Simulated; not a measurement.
# BClH2O2: molecular dynamics, part 2 of 2

Purpose: to follow the molecule's vibrations and see whether its bonds hold. The start is relaxed first. Runs: 250 steps of 0.5 fs under a Langevin thermostat at 500 K; 250 steps of 0.5 fs under a Langevin thermostat, set from 400 K to 1200 K by a schedule. SMILES of the start: OB(O)Cl.

RHF/6-31G*. Earlier steps stand in the parts before.

### 6 Positions and forces

Positions (Å) and forces (eV/Å):

```xyz
6
time_fs=15.5 T=83 dE=0.2703
B    -0.059   -0.107   -0.085   -0.227   -1.010    0.634
O     0.073   -0.268    1.270   -1.758    0.726   -0.115
H    -0.733   -0.111    1.805    1.377   -0.247   -1.060
O     0.988   -0.383   -0.881    0.921   -0.265   -0.033
H     1.829   -0.752   -0.524   -1.979    0.909   -0.181
Cl   -1.722    0.246   -0.860    1.666   -0.113    0.755
6
time_fs=31.0 T=278 dE=0.1675
B    -0.112   -0.200   -0.047   -0.457    1.030   -1.134
O     0.052   -0.235    1.270   -1.286    0.023    1.707
H    -0.724   -0.029    1.817    1.048   -0.338   -0.861
O     0.929   -0.382   -0.864    1.697   -1.791    1.094
H     1.633   -0.856   -0.351   -1.165    1.238   -1.244
Cl   -1.655    0.275   -0.851    0.162   -0.163    0.438
6
time_fs=47.0 T=339 dE=0.0836
B    -0.143   -0.194   -0.040    0.472    0.111   -0.011
O    -0.012   -0.242    1.290    0.698   -0.335   -0.072
H    -0.783   -0.012    1.756   -0.856    0.251    0.661
O     0.872   -0.490   -0.843    0.714   -0.485   -0.149
H     1.589   -0.844   -0.338    0.352    0.017   -0.070
Cl   -1.599    0.299   -0.839   -1.381    0.442   -0.358
6
time_fs=62.5 T=275 dE=0.1662
B    -0.115   -0.216   -0.032    0.057   -1.033   -0.127
O    -0.071   -0.267    1.329    2.573   -0.600   -2.299
H    -0.825   -0.002    1.759   -2.222    0.856    1.201
O     0.889   -0.697   -0.832   -1.804    1.145    0.419
H     1.707   -0.752   -0.391    0.948   -0.324    0.604
Cl   -1.635    0.312   -0.846    0.449   -0.044    0.201
6
time_fs=78.0 T=291 dE=0.2215
B    -0.146   -0.395   -0.043   -1.264    1.671    0.093
O    -0.083   -0.281    1.289    0.187   -0.354    0.217
H    -0.844    0.095    1.706   -0.065    0.021   -0.039
O     0.861   -0.798   -0.792   -0.492   -0.280   -1.346
H     1.730   -0.765   -0.455    0.600   -0.166    0.696
Cl   -1.663    0.339   -0.855    1.033   -0.893    0.378
6
time_fs=94.0 T=297 dE=0.2167
B    -0.215   -0.379   -0.097    1.491   -0.224   -0.139
O    -0.092   -0.306    1.256   -1.683    1.351    0.352
H    -0.807    0.258    1.658    1.724   -1.506   -0.810
O     0.825   -0.876   -0.857   -0.819    0.755    1.851
H     1.563   -0.912   -0.238   -0.294   -0.353   -0.782
Cl   -1.643    0.316   -0.850   -0.420   -0.023   -0.471
6
time_fs=109.5 T=315 dE=0.2019
B    -0.157   -0.310   -0.116   -0.695   -0.709   -1.345
O    -0.090   -0.332    1.188   -1.070    1.882    3.539
H    -0.741    0.253    1.648    1.343   -1.488   -0.944
O     0.795   -0.906   -0.825    0.882   -0.367   -0.162
H     1.440   -1.281   -0.220   -0.245    0.240   -0.556
Cl   -1.644    0.261   -0.882   -0.214    0.443   -0.533
6
time_fs=125.0 T=377 dE=0.2134
B    -0.152   -0.378   -0.102   -0.046    0.241    1.545
O    -0.039   -0.295    1.279   -0.648    0.216   -1.824
H    -0.750    0.207    1.663    0.120   -0.256    0.094
O     0.850   -0.898   -0.819   -0.656   -0.157   -0.665
H     1.339   -1.590   -0.405    0.322    0.140    0.379
Cl   -1.658    0.215   -0.944    0.908   -0.184    0.472
```

Reading of run 1. Against a set 500 K the second half averages 315 K with a spread of 59 K; 32 meV/atom has gone into potential energy, and a thermostat that acts over some 200 fs has not made it up in 125 fs. The bonds all hold.

### 7 Run 2

250 steps of 0.5 fs under a Langevin thermostat, set from 400 K to 1200 K by a schedule, from the relaxed start.

File input.yaml:

```yaml
crystal:
  periodic: [false, false, false]
  atoms:
    - { symbol: B, position_ang: [-0.091881, -0.165693, -0.103902] }
    - { symbol: O, position_ang: [0.033833, -0.266713, 1.23311] }
    - { symbol: H, position_ang: [-0.761682, -0.120754, 1.724866] }
    - { symbol: O, position_ang: [0.957943, -0.349394, -0.914294] }
    - { symbol: H, position_ang: [1.752766, -0.548755, -0.43624] }
    - { symbol: Cl, position_ang: [-1.669279, 0.218009, -0.84134] }
basis:
  gaussian: { orbitals: "6-31G*" }
hamiltonian:
  xc: hf
md:
  timestep: 0.5
  n_steps: 250
  ensemble: nvt_langevin
  temperature: 400.0
  initial_velocities: maxwell_boltzmann
  seed: 109524
  friction: 0.001
  temperature_schedule:
    - { n_steps: 62, end_temperature: 400.0 }
    - { n_steps: 188, end_temperature: 1200.0 }
```

The run is started by

```console
$ dft run input.yaml --threads 1 --pin off --max-ram 2048MiB --backend cpu --events-out ev --progress --plain --runs-dir out
```

Log, shortened:

```text
Warning: RAYON_NUM_THREADS=1 ignored (pool sized by the plan → 1); use --threads N
[...]
Functional definition: HF
[...]
696 factors; integrals over basis functions are off by at most 4.3e-4 eV
[...]
mean field -17284.94008843 eV, -635.2098320967 hartree, gradient 2.4e-5 eV, S^2 0.000000; 0 other end points of the search recorded, 0 dependent functions left out
[...]
reference -17284.94008843 eV, -635.2098320967 hartree; 20, 20 occupied and 48, 48 virtual orbitals, 696 factors
md step     0: t =     0.00 fs  T =   333.3 K (target 400.0 K)  F+E_penalty+E_count = -17284.94008843 eV  E_kin = 0.258520 eV  (34 SCF iters)
[...]
md step    31: t =    15.50 fs  T =   145.2 K (target 400.0 K)  F+E_penalty+E_count = -17284.80667926 eV  E_kin = 0.112585 eV  (26 SCF iters)
[...]
md step    62: t =    31.00 fs  T =   206.4 K (target 400.0 K)  F+E_penalty+E_count = -17284.86641619 eV  E_kin = 0.160076 eV  (26 SCF iters)
[...]
md step    93: t =    46.50 fs  T =   168.5 K (target 529.8 K)  F+E_penalty+E_count = -17284.84831660 eV  E_kin = 0.130660 eV  (25 SCF iters)
[...]
md step   122: t =    61.00 fs  T =   221.9 K (target 653.2 K)  F+E_penalty+E_count = -17284.88380540 eV  E_kin = 0.172081 eV  (35 SCF iters)
md step   123: t =    61.50 fs  T =   210.7 K (target 657.4 K)  F+E_penalty+E_count = -17284.88413715 eV  E_kin = 0.163426 eV  (25 SCF iters)
```

### 8 The output, continued: dynamics from the start

The log, continued, shortened:

```text
md step   124: t =    62.00 fs  T =   215.0 K (target 661.7 K)  F+E_penalty+E_count = -17284.88950217 eV  E_kin = 0.166727 eV  (26 SCF iters)
[...]
md step   155: t =    77.50 fs  T =   158.5 K (target 793.6 K)  F+E_penalty+E_count = -17284.86084110 eV  E_kin = 0.122924 eV  (26 SCF iters)
[...]
md step   186: t =    93.00 fs  T =   214.4 K (target 925.5 K)  F+E_penalty+E_count = -17284.90351563 eV  E_kin = 0.166291 eV  (26 SCF iters)
[...]
md step   217: t =   108.50 fs  T =   238.1 K (target 1057.4 K)  F+E_penalty+E_count = -17284.89724198 eV  E_kin = 0.184671 eV  (33 SCF iters)
[...]
md step   248: t =   124.00 fs  T =   281.3 K (target 1189.4 K)  F+E_penalty+E_count = -17284.89934601 eV  E_kin = 0.218197 eV  (33 SCF iters)
md step   249: t =   124.50 fs  T =   277.1 K (target 1193.6 K)  F+E_penalty+E_count = -17284.90021425 eV  E_kin = 0.214934 eV  (36 SCF iters)
[...]
md step   250: t =   125.00 fs  T =   284.0 K (target 1197.9 K)  F+E_penalty+E_count = -17284.89713169 eV  E_kin = 0.220241 eV  (35 SCF iters)
Total energy: -17284.89713169 eV, -635.2082534657 hartree
Atom 0 at     0.049420    -0.063329    -0.148660 Å, force    -0.257704    -0.130363     0.204311 eV/Å
Atom 1 at    -0.065598     0.048350     1.193677 Å, force     0.779145     0.088129    -0.586063 eV/Å
Atom 2 at    -0.929222     0.190385     1.516213 Å, force    -0.826064     0.015794     0.281249 eV/Å
Atom 3 at     1.252504    -0.105407    -0.730554 Å, force     0.102571     0.252563    -0.163276 eV/Å
Atom 4 at     1.963516     0.160876    -0.156942 Å, force    -0.180419    -0.243615     0.002058 eV/Å
Atom 5 at    -1.418682    -0.184616    -1.186526 Å, force     0.382472     0.017493     0.261720 eV/Å
Dipole moment:     0.128717     0.179784     0.476418 e Å
```

Run time: 3.4 min. Hardware: 1 thread of Arm Neoverse V1, shared host; peak memory 0.11 GiB.

### 9 What the atoms did

The trajectory, every 10 steps (energies from step 0):

| time (fs) | T (K) | potential energy change (meV/atom) |
| --- | --- | --- |
| 0.0 | 333 | 0.0 |
| 5.0 | 223 | 12.7 |
| 10.0 | 139 | 24.4 |
| 15.0 | 137 | 23.5 |
| 20.0 | 163 | 18.5 |
| 25.0 | 211 | 11.3 |
| 30.0 | 208 | 12.9 |
| 35.0 | 202 | 13.2 |
| 40.0 | 192 | 14.2 |
| 45.0 | 179 | 15.2 |
| 50.0 | 164 | 15.0 |
| 55.0 | 150 | 18.6 |
| 60.0 | 221 | 9.4 |
| 65.0 | 218 | 8.3 |
| 70.0 | 158 | 12.6 |
| 75.0 | 155 | 12.3 |
| 80.0 | 176 | 10.7 |
| 85.0 | 150 | 15.3 |
| 90.0 | 180 | 12.5 |
| 95.0 | 216 | 6.4 |
| 100.0 | 185 | 7.7 |
| 105.0 | 203 | 8.3 |
| 110.0 | 198 | 10.5 |
| 115.0 | 206 | 14.9 |
| 120.0 | 225 | 14.6 |
| 125.0 | 284 | 7.2 |

time (fs), T (K) and a bar:
```
      0.0        333 ##############################
      5.5        198 #########
     11.0        143 
     16.5        149 #
     21.5        167 ####
     27.0        215 ############
     32.5        222 #############
     38.0        191 ########
     43.5        174 #####
     49.0        179 ######
     54.5        141 
     60.0        221 ############
     65.0        218 ############
     70.5        155 ##
     76.0        170 ####
     81.5        161 ###
     87.0        152 ##
     92.5        218 ############
     98.0        171 #####
    103.5        197 #########
    108.5        238 ###############
    114.0        203 ##########
    119.5        214 ###########
    125.0        284 ######################
```

### 10 Snapshots as a file

Positions (Å) and forces (eV/Å):

```xyz
6
time_fs=15.5 T=145 dE=0.1334
B    -0.104   -0.171   -0.084   -0.530    0.662   -0.246
O     0.036   -0.166    1.242    0.996   -0.421    0.337
H    -0.709   -0.385    1.757   -0.863    0.099    0.451
O     0.926   -0.300   -0.899    1.374   -0.482   -0.107
H     1.709   -0.545   -0.410   -0.113    0.179   -0.301
Cl   -1.643    0.164   -0.865   -0.864   -0.036   -0.134
6
time_fs=31.0 T=206 dE=0.0737
B    -0.079   -0.085   -0.082    1.025   -0.618    0.098
O     0.048   -0.134    1.283    0.552    0.088   -1.810
H    -0.769   -0.075    1.725   -0.870    0.122    0.625
O     0.995   -0.274   -0.900   -0.128    0.243    0.875
H     1.843   -0.394   -0.459   -0.884    0.113   -0.163
Cl   -1.664    0.117   -0.897    0.305    0.052    0.375
6
time_fs=47.0 T=172 dE=0.0854
B    -0.044   -0.081   -0.106   -1.003    0.011   -0.332
O     0.037   -0.095    1.230    0.742    0.072    0.173
H    -0.662    0.310    1.701   -0.713    0.026    0.316
O     1.042   -0.208   -0.857    0.965   -0.158    0.139
H     1.827   -0.251   -0.302   -0.514    0.005   -0.515
Cl   -1.654    0.072   -0.920    0.522    0.044    0.219
6
time_fs=62.5 T=233 dE=0.0413
B    -0.053   -0.105   -0.132    0.209    0.521    0.484
O     0.030   -0.034    1.209    0.471   -0.213   -0.042
H    -0.776    0.068    1.669   -0.702    0.052    0.373
O     1.078   -0.169   -0.829    0.957   -0.240   -0.034
H     1.845   -0.184   -0.246   -0.679    0.003   -0.555
Cl   -1.610    0.029   -0.954   -0.256   -0.123   -0.227
6
time_fs=78.0 T=152 dE=0.0847
B    -0.009   -0.060   -0.117    0.569   -0.034    0.067
O     0.000    0.001    1.246    0.988   -0.121   -1.512
H    -0.845   -0.184    1.584   -1.093    0.014    0.746
O     1.125   -0.161   -0.852    0.216    0.146    1.050
H     1.930   -0.196   -0.313   -0.978    0.045   -0.528
Cl   -1.570   -0.017   -1.006    0.298   -0.051    0.177
6
time_fs=94.0 T=202 dE=0.0451
B     0.017   -0.036   -0.112   -0.166   -0.383   -1.099
O    -0.019    0.007    1.214    1.095    0.076    0.312
H    -0.873    0.003    1.581   -0.986    0.042    0.486
O     1.150   -0.131   -0.823    0.938   -0.045    0.800
H     1.939   -0.221   -0.270   -0.862    0.186   -0.567
Cl   -1.507   -0.072   -1.054   -0.018    0.123    0.069
6
time_fs=109.5 T=207 dE=0.0565
B     0.015   -0.078   -0.156   -0.001    0.291    1.099
O    -0.042    0.031    1.200    1.198   -0.138   -0.826
H    -0.862    0.242    1.585   -0.980    0.051    0.258
O     1.190   -0.112   -0.782    0.888    0.003    0.431
H     1.913   -0.001   -0.158   -0.473   -0.147   -0.527
Cl   -1.454   -0.122   -1.107   -0.632   -0.061   -0.435
6
time_fs=125.0 T=284 dE=0.0430
B     0.049   -0.063   -0.149   -0.258   -0.130    0.204
O    -0.066    0.048    1.194    0.779    0.088   -0.586
H    -0.929    0.190    1.516   -0.826    0.016    0.281
O     1.252   -0.105   -0.731    0.103    0.253   -0.163
H     1.964    0.161   -0.157   -0.180   -0.244    0.002
Cl   -1.419   -0.185   -1.187    0.383    0.018    0.262
```

Reading of run 2. The set-point goes from 400 to 1200 K in 125 fs, and the last tenth of the run averages 219 K. Such a rate, of order 10^16 K/s, is far beyond any furnace or quench, and the atoms lag the set-point. No bond forms or breaks.

### 11 Outcome

The summary covers parts 1 to 2.

| quantity | value |
| --- | --- |
| relaxation of the start | 8 moves, 0.921 eV lower |
| run 1: length | 250 steps of 0.5 fs |
| run 1: temperature, first and last step | 417 and 377 K |
| run 1: temperature, second half | mean 315 K, from 169 to 412 K |
| run 1: potential energy, second half | +32 meV/atom from this run's first step |
| run 1: bonds formed or broken | 0 |
| run 2: length | 250 steps of 0.5 fs |
| run 2: temperature, first and last step | 333 and 284 K |
| run 2: temperature, second half | mean 192 K, from 132 to 284 K |
| run 2: potential energy, second half | +11 meV/atom from this run's first step |
| run 2: bonds formed or broken | 0 |

**Reading.** Mean temperatures of the second halves: 315 K, 192 K. No bond formed or broke in any run. A run of 125 fs with 6 atoms shows the motion but fixes no equilibrium value. The nuclei move classically, without zero-point motion, which matters most for hydrogen.
